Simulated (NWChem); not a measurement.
System: C$_{3}$H$_{6}$ClF; SMILES CC(C)(F)Cl

```xyz
11

C      0.6490     0.8368     1.2826
C     -0.0053     0.3570     0.0000
C      0.6490     0.8368    -1.2826
F     -1.3186     0.7692     0.0000
Cl    -0.0339    -1.4841     0.0000
H      0.0978     0.4613     2.1480
H      1.6857     0.4970     1.3433
H      0.6305     1.9325     1.3001
H      0.0978     0.4613    -2.1480
H      1.6857     0.4970    -1.3433
H      0.6305     1.9325    -1.3001
```
Atoms are numbered in this order, from 1.

Program: NWChem. STO-3G and 3-21G are far too small for this property and stand as cheap habits. Structure relaxed at the B3LYP/6-31G* (spherical d) level. GIAO values for the isolated, static molecule; σ is the absolute isotropic shielding, δ = σ(reference) − σ with the isolated reference molecule computed at the same levels (13C: tetramethylsilane, 19F: trichlorofluoromethane, 1H: tetramethylsilane).

```csv
level,δ C1 (ppm),δ C2 (ppm),δ F4 (ppm),σ Cl5 (ppm),δ H6 (rotor mean) (ppm)
"LDA (Slater exchange, VWN5)/pcSseg-1",35.6,135.3,-124.9,532.0,1.84
Hartree-Fock/STO-3G,25.0,90.6,-42.5,992.2,1.52
PBE/pcSseg-1,34.6,130.5,-124.2,561.4,1.81
PBE0/pcSseg-1,[?],[?],[?],[?],1.79
```

**Question.** Fill in the missing entries.

**Answer.** 
- PBE0/pcSseg-1, δ C1 (ppm): 33.9
- PBE0/pcSseg-1, δ C2 (ppm): 124.6
- PBE0/pcSseg-1, δ F4 (ppm): -112.2
- PBE0/pcSseg-1, σ Cl5 (ppm): 600.9
